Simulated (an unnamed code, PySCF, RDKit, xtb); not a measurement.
# CH5NSSn: ranking a sample of isomers

A sample of isomers of CH5NSSn is drawn. Aim: find which of them has the lowest free energy at 298.15 K, then its properties. The sample is small against all isomers, and the most stable one of this formula need not be in it.

The funnel: GFN2-xTB relaxations, single points with a density functional, relaxations at PBE0-D4/def2-SVP, harmonic vibrations, and a last energy at a higher level. All values are calculated.

1 further run of the same task is left out (set aside as unsound or not needed).

## (1) Possible bonding patterns

Isomers were drawn by moving bonds and hydrogen atoms under normal valences; this is a sample, not all of them. O–O, O–halogen and N–halogen bonds and N–N–N chains are not drawn. That gives 12 candidates.

```tsv
label	SMILES	spin
c083	[NH2][Sn][CH2]S	singlet
c153	SC[NH][SnH]	singlet
c206	NC[S][SnH]	singlet
c299	N[C@H](S)[SnH]	singlet
c332	[CH3][Sn][NH]S	singlet
c501	[CH3][Sn][S]N	singlet
c615	CN[S][SnH]	singlet
c688	N[CH2][Sn][SH]	singlet
c827	NS[CH2][SnH]	singlet
c857	C[NH][Sn][SH]	singlet
c923	SN[CH2][SnH]	singlet
c966	C[S][Sn][NH2]	singlet
```

Candidates are built by distance geometry, with a force field where one applies, in up to four conformers (letters a to d).

## (2) Search with GFN2-xTB

All 39 starts are relaxed the same way. One of them, c923b (drawn by moving bonds, embedded by distance geometry and UFF), in full:

Input file start.xyz:

```xyz
9
c923b
C      1.390910     0.707301    -1.230192
N      1.793528    -0.535786    -0.493467
S      1.114013    -0.366800     1.143176
Sn    -0.710939     0.661823    -1.766111
H      2.154880     0.426865     1.593038
H      1.339693    -1.368789    -0.971780
H      1.590726     1.641460    -0.654321
H      1.994783     0.759905    -2.188929
H     -1.686056     0.631389    -0.330705
```

Command:

```console
xtb start.xyz --gfn 2 --opt
```

The log of the run (excerpt; [...] marks lines left out):

```text
* xtb version 6.7.1
[...]
          :  # basis functions                  33          :
[...]
          :  # electrons                        24          :
[...]
          :  Hamiltonian                  GFN2-xTB          :
[...]
          :  net charge                          0          :
          :  unpaired electrons                  0          :
[...]
   *** convergence criteria satisfied after 21 iterations ***
[...]
   *** GEOMETRY OPTIMIZATION CONVERGED AFTER 53 ITERATIONS ***
[...]
   *** convergence criteria satisfied after 3 iterations ***
[...]
         ::                     SUMMARY                     ::
         :::::::::::::::::::::::::::::::::::::::::::::::::::::
         :: total energy             -12.943593998588 Eh    ::
         :: gradient norm              0.000567064201 Eh/a0 ::
         :: HOMO-LUMO gap              3.435400866133 eV    ::
         ::.................................................::
         :: SCC energy               -13.023033692212 Eh    ::
         :: -> isotropic ES            0.011446148676 Eh    ::
         :: -> anisotropic ES          0.002883065896 Eh    ::
         :: -> anisotropic XC          0.005080682972 Eh    ::
         :: -> dispersion             -0.006768764650 Eh    ::
         :: repulsion energy           0.079439693624 Eh    ::
         :: add. restraining           0.000000000000 Eh    ::
         :: total charge              -0.000000000000 e     ::
         :::::::::::::::::::::::::::::::::::::::::::::::::::::
[...]
        12        2.0000           -0.3771769             -10.2635 (HOMO)
        13                         -0.2509282              -6.8281 (LUMO)
[...]
          | TOTAL ENERGY              -12.943593998588 Eh   |
          | GRADIENT NORM               0.000567064201 Eh/α |
          | HOMO-LUMO GAP               3.435400866133 eV   |
           -------------------------------------------------
[...]
```

Hardware: 2 threads of Arm Neoverse V2, shared host.

## (3) The minima found

39 of the 39 relaxations converged; 3 ended on a minimum already found. 36 distinct structures remain, the lowest 22 here:

```tsv
label	start	SMILES after	spin	energy (kcal/mol)	note
c857b	drawn	C[NH][Sn][SH]	singlet	0.0	
c857c	drawn	C[NH][Sn][SH]	singlet	0.7	
c857a	drawn	C[NH][Sn][SH]	singlet	0.8	
c966c	drawn	C[S][Sn][NH2]	singlet	5.8	
c966b	drawn	C[S][Sn][NH2]	singlet	6.4	
c206d	drawn	NC[S][SnH]	singlet	13.0	
c206b	drawn	NC[S][SnH]	singlet	14.2	
c615c	drawn	CN[S][SnH]	singlet	17.5	
c206c	drawn	NC[S][SnH]	singlet	18.6	
c615a	drawn	CN[S][SnH]	singlet	19.9	
c615b	drawn	CN[S][SnH]	singlet	20.5	
c206a	drawn	NC[S][SnH]	singlet	20.9	
c688b	drawn	N[CH2][Sn][SH]	singlet	23.6	
c688c	drawn	N[CH2][Sn][SH]	singlet	26.1	
c688d	drawn	N[CH2][Sn][SH]	singlet	27.2	
c153b	drawn	SC[NH][SnH]	singlet	28.9	
c153c	drawn	SC[NH][SnH]	singlet	28.9	
c501b	drawn	[CH3][Sn][S]N	singlet	29.6	
c153a	drawn	SC[NH][SnH]	singlet	30.2	
c501c	drawn	[CH3][Sn][S]N	singlet	30.6	
c306a	drawn	C[N](S)[SnH]	singlet	34.2	
c306b	drawn	[CH3][N]1[SH][SnH]1 ‡	singlet	34.6	bonds changed
```

‡ marks the bonded skeleton alone, with all bonds drawn single: no Lewis structure was assigned that passes a check against the bond lengths.

## (4) Single points on the low minima

A choice of the minima (the low ones first, few conformers of a pattern, up to a cap) and the lowest that fell apart get a single point at r2SCAN-D4/def2-SVP on the tight-binding geometry, and one at HF/STO-3G for comparison. The lowest singlets are also tried as triplets at the same geometry (label ending in t). Within 30 kcal/mol but not screened, among others: c857a, c206c, c615b, c206a, c688d, c153b, c153c, c501b. The first, c966c:

Input file input.yaml:

```yaml
crystal:
  periodic: [false, false, false]
  atoms:
    - {symbol: C, position_ang: [-2.499225, 1.837781, 0.146023]}
    - {symbol: N, position_ang: [-0.356854, -0.668034, 0.222944]}
    - {symbol: S, position_ang: [-2.389929, 1.337555, -1.604572]}
    - {symbol: Sn, position_ang: [-0.823405, -0.547849, -1.760664]}
    - {symbol: H, position_ang: [-3.184877, 2.677068, 0.182251]}
    - {symbol: H, position_ang: [-2.887081, 1.013701, 0.735269]}
    - {symbol: H, position_ang: [-1.519619, 2.141371, 0.499692]}
    - {symbol: H, position_ang: [-0.689695, -0.109935, 0.997330]}
    - {symbol: H, position_ang: [0.290562, -1.347699, 0.597984]}
basis:
  gaussian: {orbitals: def2-SVP}
hamiltonian: {xc: {name: r2SCAN}, dispersion: d4}
scf: {lower_state_search: off}
output: {orbitals: {seedname: orbitals}}
```

Command:

```console
dft run input.yaml --threads 2 --pin off --max-ram 5220MiB --events-out events.jsonl --progress --plain --runs-dir runs
```

The log of the run (excerpt; [...] marks lines left out):

```text
Warning: RAYON_NUM_THREADS=2 ignored (pool sized by the plan → 2); use --threads N
Functional definition: r2SCAN
  name "r2SCAN"
[...]
1116 factors; their error is unknown
[...]
mean field -19271.02764288 eV, -708.1972035041 hartree, gradient 5.5e-6 eV, S^2 0.000000; 0 other end points of the search recorded, 0 dependent functions left out
reference -19271.02765272 eV, -708.1972038658 hartree; 28, 28 occupied and 69, 69 virtual orbitals, 1116 factors
Total energy: -19271.08152588 eV, -708.1991836680 hartree
Checks for a lower state left out: stability, starts, cluster_reference, orbital_swaps, neighbouring_geometries, increment
```

Wall time 1.6 s (2 threads of Arm Neoverse V2, shared host).

Relative energies in kcal/mol, each column from its lowest structure that stays in one piece:

```tsv
label	SMILES	spin	GFN2-xTB	HF/STO-3G	r2SCAN-D4/def2-SVP
c966c	C[S][Sn][NH2]	singlet	5.8	1.4	0.0
c857b	C[NH][Sn][SH]	singlet	0.0	0.4	0.2
c857c	C[NH][Sn][SH]	singlet	0.7	0.0	0.6
c966b	C[S][Sn][NH2]	singlet	6.4	4.2	1.5
c688b	N[CH2][Sn][SH]	singlet	23.6	26.9	17.4
c688c	N[CH2][Sn][SH]	singlet	26.1	31.3	19.9
c206d	NC[S][SnH]	singlet	13.0	42.3	21.2
c206b	NC[S][SnH]	singlet	14.2	40.5	21.6
c615c	CN[S][SnH]	singlet	17.5	37.4	36.6
c615a	CN[S][SnH]	singlet	19.9	38.2	39.2
c857bt	C[NH][Sn][SH]	triplet	–	–	67.9
c966ct	C[S][Sn][NH2]	triplet	–	–	71.0
```

Measured from c966c, GFN2-xTB misplaces c615a by 25 kcal/mol against r2SCAN-D4/def2-SVP, so minima dropped on its energies alone could hide the lowest isomer.

## (5) Patterns that tight binding lost

Some ordinary bonding patterns rearranged or fell apart under GFN2-xTB. Their starts are relaxed at r2SCAN-D4/def2-SVP instead (label ending in r). The first, c299ar:

Input file input.yaml:

```yaml
crystal:
  periodic: [false, false, false]
  atoms:
    - symbol: C
      position_ang: [-1.318948, 1.324832, -0.390807]
    - symbol: "N"
      position_ang: [-2.427544, 1.508380, 0.463012]
    - symbol: S
      position_ang: [-1.828795, 0.501555, -1.941973]
    - symbol: Sn
      position_ang: [0.150032, 0.110124, 0.585649]
    - symbol: H
      position_ang: [-2.835089, 0.627049, 0.789024]
    - symbol: H
      position_ang: [-2.123880, 2.052459, 1.323525]
    - symbol: H
      position_ang: [-0.840955, 2.312057, -0.621150]
    - symbol: H
      position_ang: [-2.241442, -0.645058, -1.335625]
    - symbol: H
      position_ang: [-0.562890, -1.463041, 0.955738]
basis:
  gaussian:
    orbitals: def2-SVP
hamiltonian:
  xc: {name: r2SCAN}
  dispersion: d4
scf:
  lower_state_search: off
relax:
  f_tol: 0.01
output:
  orbitals: {seedname: orbitals}
```

Command:

```console
dft run input.yaml --threads 2 --pin off --max-ram 5220MiB --events-out events.jsonl --progress --plain --runs-dir runs
```

The log of the run (excerpt; [...] marks lines left out):

```text
Warning: RAYON_NUM_THREADS=2 ignored (pool sized by the plan → 2); use --threads N
[...]
[... 2 set-up lines as earlier in the session ...]
[...]
1116 factors; their error is unknown
[...]
mean field -19268.07491277 eV, -708.0886926742 hartree, gradient 1.6e-6 eV, S^2 0.000000; 0 other end points of the search recorded, 0 dependent functions left out
[...]
reference -19268.07492236 eV, -708.0886930266 hartree; 28, 28 occupied and 69, 69 virtual orbitals, 1116 factors
[...]
Atom 5 at    -2.964238     2.187257     0.717634 Å, force    -0.004561    -0.001635     0.002814 eV/Å
Atom 6 at    -0.951646     2.388585    -0.445164 Å, force     0.000763    -0.000186    -0.000136 eV/Å
Atom 7 at    -2.337311    -0.526901    -1.528115 Å, force     0.000427    -0.000148     0.000025 eV/Å
Atom 8 at    -0.960365    -1.204249     0.829466 Å, force    -0.000321     0.000522     0.000554 eV/Å
Dipole moment:    -0.672439     0.531066     0.575045 e Å
Checks for a lower state left out: stability, starts, cluster_reference, orbital_swaps, neighbouring_geometries, increment
```

Wall time 52 s (2 threads of Arm Neoverse V2, shared host).

Energies at r2SCAN-D4/def2-SVP after that relaxation, from the lowest structure of the screen (which was not relaxed at this level):

```tsv
label	SMILES	spin	energy (kcal/mol)
c299ar	[NH2][CH][SnH][SH] ‡	singlet	39.9
```

‡ marks the bonded skeleton alone, with all bonds drawn single: no Lewis structure was assigned that passes a check against the bond lengths.

## (6) Relaxing the best candidates

4 candidates are relaxed at PBE0-D4/def2-SVP (chosen among the lowest in one piece). The first, c966c:

Input file input.yaml:

```yaml
basis:
  gaussian: {orbitals: def2-SVP}
crystal:
  periodic: [false, false, false]
  atoms:
    - {symbol: C, position_ang: [-2.499225, 1.837781, 0.146023]}
    - {symbol: N, position_ang: [-0.356854, -0.668034, 0.222944]}
    - {symbol: S, position_ang: [-2.389929, 1.337555, -1.604572]}
    - {symbol: Sn, position_ang: [-0.823405, -0.547849, -1.760664]}
    - {symbol: H, position_ang: [-3.184877, 2.677068, 0.182251]}
    - {symbol: H, position_ang: [-2.887081, 1.013701, 0.735269]}
    - {symbol: H, position_ang: [-1.519619, 2.141371, 0.499692]}
    - {symbol: H, position_ang: [-0.689695, -0.109935, 0.997330]}
    - {symbol: H, position_ang: [0.290562, -1.347699, 0.597984]}
hamiltonian: {xc: {name: PBE0}, dispersion: d4}
scf: {lower_state_search: "off"}
relax: {f_tol: 0.003}
```

Command:

```console
dft run input.yaml --threads 2 --pin off --max-ram 5220MiB --events-out events.jsonl --progress --plain --runs-dir runs
```

The log of the run (excerpt; [...] marks lines left out):

```text
Warning: RAYON_NUM_THREADS=2 ignored (pool sized by the plan → 2); use --threads N
[...]
Functional definition: PBE0
  name "PBE0"
[...]
1145 factors; integrals over basis functions are off by at most 3.3e-4 eV
[...]
mean field -19264.38584778 eV, -707.9531220361 hartree, gradient 8.5e-7 eV, S^2 0.000000; 0 other end points of the search recorded, 0 dependent functions left out
[...]
Atom 5 at    -2.837276     0.965727     0.751537 Å, force    -0.000120    -0.000038     0.000054 eV/Å
Atom 6 at    -1.477444     2.113506     0.506678 Å, force     0.000068    -0.000132    -0.000025 eV/Å
Atom 7 at    -0.773965    -0.027925     0.953807 Å, force     0.000546    -0.000025    -0.000303 eV/Å
Atom 8 at     0.249856    -1.305382     0.611379 Å, force    -0.000049    -0.000443     0.000392 eV/Å
Dipole moment:     0.247686    -0.201390     0.427682 e Å
Checks for a lower state left out: stability, starts, cluster_reference, orbital_swaps, neighbouring_geometries, increment
```

Run time: 14 s. Hardware: 2 threads of Arm Neoverse V2, shared host.

Energy change by step (eV): 0.0000, -0.0280, -0.0311, -0.0346, -0.0352, -0.0353, -0.0353.

After the run. Bond lengths: C1–S3 1.817 Å, N2–Sn4 2.032 Å, S3–Sn4 2.463 Å, C1–H5 1.099 Å, C1–H6 1.100 Å, C1–H7 1.100 Å, N2–H8 1.015 Å, N2–H9 1.015 Å. Some angles: C1–S3–Sn4 105.7°, N2–Sn4–S3 96.0°, S3–C1–H5 107.4°, S3–C1–H6 111.6°, S3–C1–H7 111.6°, Sn4–N2–H8 127.2°, Sn4–N2–H9 121.8°, H5–C1–H6 108.3°, H5–C1–H7 108.3°, H6–C1–H7 109.5°.

## (7) Ranking at PBE0-D4/def2-SVP

```tsv
label	spin	r2SCAN-D4/def2-SVP (kcal/mol)	PBE0-D4/def2-SVP, relaxed (kcal/mol)	time	note
c857b	singlet	0.2	0.0	17 s	
c966c	singlet	0.0	0.3	14 s	
c966b	singlet	1.5	0.3	38 s	same minimum as c966c
c857c	singlet	0.6	0.5	19 s
```

c857b: Bond lengths: C1–N2 1.440 Å, N2–Sn4 2.034 Å, S3–Sn4 2.468 Å, C1–H5 1.106 Å, C1–H6 1.106 Å, C1–H7 1.100 Å, N2–H8 1.017 Å, S3–H9 1.351 Å. Some angles: C1–N2–Sn4 132.0°, N2–Sn4–S3 93.3°, C1–N2–H8 112.7°, Sn4–N2–H8 115.3°, N2–C1–H5 112.5°, N2–C1–H6 112.5°, N2–C1–H7 110.4°, Sn4–S3–H9 92.7°, H5–C1–H6 107.3°, H5–C1–H7 107.0°.

c966c: Bond lengths: C1–S3 1.817 Å, N2–Sn4 2.032 Å, S3–Sn4 2.463 Å, C1–H5 1.099 Å, C1–H6 1.100 Å, C1–H7 1.100 Å, N2–H8 1.015 Å, N2–H9 1.015 Å. Some angles: C1–S3–Sn4 105.7°, N2–Sn4–S3 96.0°, S3–C1–H5 107.4°, S3–C1–H6 111.6°, S3–C1–H7 111.6°, Sn4–N2–H8 127.2°, Sn4–N2–H9 121.8°, H5–C1–H6 108.3°, H5–C1–H7 108.3°, H6–C1–H7 109.5°.

c966b: Bond lengths: C1–S3 1.817 Å, N2–Sn4 2.032 Å, S3–Sn4 2.463 Å, C1–H5 1.100 Å, C1–H6 1.099 Å, C1–H7 1.100 Å, N2–H8 1.015 Å, N2–H9 1.015 Å. Some angles: C1–S3–Sn4 105.7°, N2–Sn4–S3 96.0°, S3–C1–H5 111.6°, S3–C1–H6 107.4°, S3–C1–H7 111.7°, Sn4–N2–H8 127.2°, Sn4–N2–H9 121.8°, H5–C1–H6 108.3°, H5–C1–H7 109.4°, H6–C1–H7 108.3°.

c857c: Bond lengths: C1–N2 1.438 Å, N2–Sn4 2.033 Å, S3–Sn4 2.470 Å, C1–H5 1.107 Å, C1–H6 1.103 Å, C1–H7 1.107 Å, N2–H8 1.017 Å, S3–H9 1.351 Å. Some angles: C1–N2–Sn4 126.7°, N2–Sn4–S3 91.6°, C1–N2–H8 113.5°, Sn4–N2–H8 119.8°, N2–C1–H5 112.9°, N2–C1–H6 110.4°, N2–C1–H7 112.9°, Sn4–S3–H9 93.5°, H5–C1–H6 106.7°, H5–C1–H7 107.0°.

## (8) Are they minima? Harmonic frequencies

The lowest few in one piece go on as finalists. Harmonic vibrations at PBE0-D4/def2-SVP test each finalist and give the zero-point energy and the thermal terms. The first, c966c:

Input file input.yaml:

```yaml
crystal:
  periodic: [false, false, false]
  atoms:
    - {symbol: C, position_ang: [-2.460633, 1.792779, 0.131574]}
    - {symbol: "N", position_ang: [-0.396996, -0.625149, 0.225279]}
    - {symbol: S, position_ang: [-2.390941, 1.335335, -1.625417]}
    - {symbol: Sn, position_ang: [-0.815400, -0.552730, -1.762008]}
    - {symbol: H, position_ang: [-3.157324, 2.637799, 0.223427]}
    - {symbol: H, position_ang: [-2.837276, 0.965727, 0.751537]}
    - {symbol: H, position_ang: [-1.477444, 2.113506, 0.506678]}
    - {symbol: H, position_ang: [-0.773965, -0.027925, 0.953807]}
    - {symbol: H, position_ang: [0.249856, -1.305382, 0.611379]}
basis:
  gaussian:
    orbitals: def2-SVP
total_charge: 0
hamiltonian:
  xc: {name: PBE0}
  dispersion: d4
scf:
  lower_state_search: off
phonons: {}
```

Command:

```console
dft run input.yaml --threads 2 --pin off --max-ram 5220MiB --events-out events.jsonl --progress --plain --runs-dir runs
```

The log of the run (excerpt; [...] marks lines left out):

```text
Warning: RAYON_NUM_THREADS=2 ignored (pool sized by the plan → 2); use --threads N
[... 2 set-up lines as earlier in the session ...]
[...]
1144 factors; integrals over basis functions are off by at most 3.3e-4 eV
[...]
mean field -19264.41853477 eV, -707.9543232608 hartree, gradient 7.0e-7 eV, S^2 0.000000; 0 other end points of the search recorded, 0 dependent functions left out
[...]
Atom 7 at    -0.773965    -0.027925     0.953807 Å, force     0.000572    -0.000073    -0.000391 eV/Å
Atom 8 at     0.249856    -1.305382     0.611379 Å, force    -0.000075    -0.000415     0.000383 eV/Å
Dipole moment:     0.247684    -0.201387     0.427680 e Å
Vibrations: 87.12 138.45 174.96 200.17 325.75 327.60 407.87 602.01 644.03 738.38 955.19 955.89 1324.52 1448.62 1452.71 1509.69 3055.75 3162.44 3172.91 3589.94 3706.42 cm⁻¹, zero-point energy 1.734564 eV
Checks for a lower state left out: stability, starts, cluster_reference, orbital_swaps, neighbouring_geometries, increment
```

Wall time 82 s (2 threads of Arm Neoverse V2, shared host).

## (9) Thermal terms of the finalists

At 298.15 K and 1 atm, ideal gas, rigid rotor and harmonic oscillator:

```tsv
label	SMILES	spin	point group	lowest mode (cm⁻¹)	zero-point (kcal/mol)	G − E (kcal/mol)
c857b	C[NH][Sn][SH]	singlet	Cs	72	39.4	19.0
c966c	C[S][Sn][NH2]	singlet	Cs	87	40.0	19.7
c857c	C[NH][Sn][SH]	singlet	Cs	102	39.4	19.1
```

## (10) Last filter: a higher level

Single points at CCSD(T)/def2-SVP + MP2/def2-TZVPP - MP2/def2-SVP on the refined geometries decide the order.

c857b, CCSD(T)/def2-SVP:

Input file input.yaml:

```yaml
crystal:
  periodic: [false, false, false]
  atoms:
    - {symbol: C, position_ang: [0.267046, -0.567991, -2.586132]}
    - {symbol: N, position_ang: [0.928381, -1.846506, -2.552088]}
    - {symbol: S, position_ang: [0.318294, -1.655297, 0.672116]}
    - {symbol: Sn, position_ang: [1.351516, -3.120716, -1.024181]}
    - {symbol: H, position_ang: [-0.644824, -0.579631, -3.212691]}
    - {symbol: H, position_ang: [0.920934, 0.236195, -2.973243]}
    - {symbol: H, position_ang: [-0.043106, -0.269941, -1.573267]}
    - {symbol: H, position_ang: [1.233413, -2.154490, -3.472037]}
    - {symbol: H, position_ang: [0.607327, -2.509005, 1.678794]}
basis:
  gaussian:
    orbitals: def2-SVP
total_charge: 0
correlation:
  method: ccsd_t
  frozen_orbitals: {"N": 1, H: 0, S: 5, C: 1, Sn: 4}
```

Command:

```console
dft run input.yaml --threads 2 --pin off --max-ram 5220MiB --events-out events.jsonl --progress --plain --runs-dir runs
```

The log of the run (excerpt; [...] marks lines left out):

```text
Warning: RAYON_NUM_THREADS=2 ignored (pool sized by the plan → 2); use --threads N
Functional definition: HF
  name "HF"
[...]
1053 factors; integrals over basis functions are off by at most 1.4e-3 eV
[...]
mean field -19209.73561403 eV, -705.9447629892 hartree, gradient 7.8e-6 eV, S^2 0.000000; 0 other end points of the search recorded, 0 dependent functions left out
11 core orbitals not correlated: weight in the atoms' cores, before any rotation towards them, 1.000 or more for the frozen orbitals, at most 0.000 for the correlated occupied ones
reference -19209.73561403 eV, -705.9447629892 hartree; 17, 17 occupied and 69, 69 virtual orbitals, 1053 factors
second order -14.77324605 eV of doubles, -0.00000000 eV of singles
cycle   1  -15.49569560 eV  change   -7.2e-1 eV  update   1.2e-1
[...]
cycle  10  -16.07636487 eV  change    3.3e-5 eV  update   3.9e-5
perturbative correction -0.53672459 eV, -0.0197242650 hartree
Total energy: -19226.34870350 eV, -706.5552827664 hartree
```

Wall time 7.2 s (2 threads of Arm Neoverse V2, shared host).

## (11) c857b at MP2/def2-TZVPP

Changes to input.yaml since step 10:

```diff
@@ -4,3 +4,3 @@
     - {symbol: C, position_ang: [0.267046, -0.567991, -2.586132]}
-    - {symbol: N, position_ang: [0.928381, -1.846506, -2.552088]}
+    - {symbol: "N", position_ang: [0.928381, -1.846506, -2.552088]}
     - {symbol: S, position_ang: [0.318294, -1.655297, 0.672116]}
@@ -14,6 +14,5 @@
   gaussian:
-    orbitals: def2-SVP
-total_charge: 0
+    orbitals: def2-TZVPP
 correlation:
-  method: ccsd_t
+  method: mp2
   frozen_orbitals: {"N": 1, H: 0, S: 5, C: 1, Sn: 4}
```

Command:

```console
dft run input.yaml --threads 2 --pin off --max-ram 5220MiB --events-out events.jsonl --progress --plain --runs-dir runs
```

The log of the run (excerpt; [...] marks lines left out):

```text
Warning: RAYON_NUM_THREADS=2 ignored (pool sized by the plan → 2); use --threads N
[... 2 set-up lines as earlier in the session ...]
[...]
1480 factors; integrals over basis functions are off by at most 9.1e-4 eV
[...]
mean field -19216.74543948 eV, -706.2023693232 hartree, gradient 1.1e-6 eV, S^2 0.000000; 0 other end points of the search recorded, 0 dependent functions left out
11 core orbitals not correlated: weight in the atoms' cores, before any rotation towards them, 1.000 or more for the frozen orbitals, at most 0.000 for the correlated occupied ones
reference -19216.74543948 eV, -706.2023693232 hartree; 17, 17 occupied and 196, 196 virtual orbitals, 1480 factors
second order -24.02203954 eV of doubles, -0.00000000 eV of singles
Total energy: -19240.76747902 eV, -707.0851629935 hartree
```

Wall time 4.8 s (2 threads of Arm Neoverse V2, shared host).

[end of part 1 of 2]
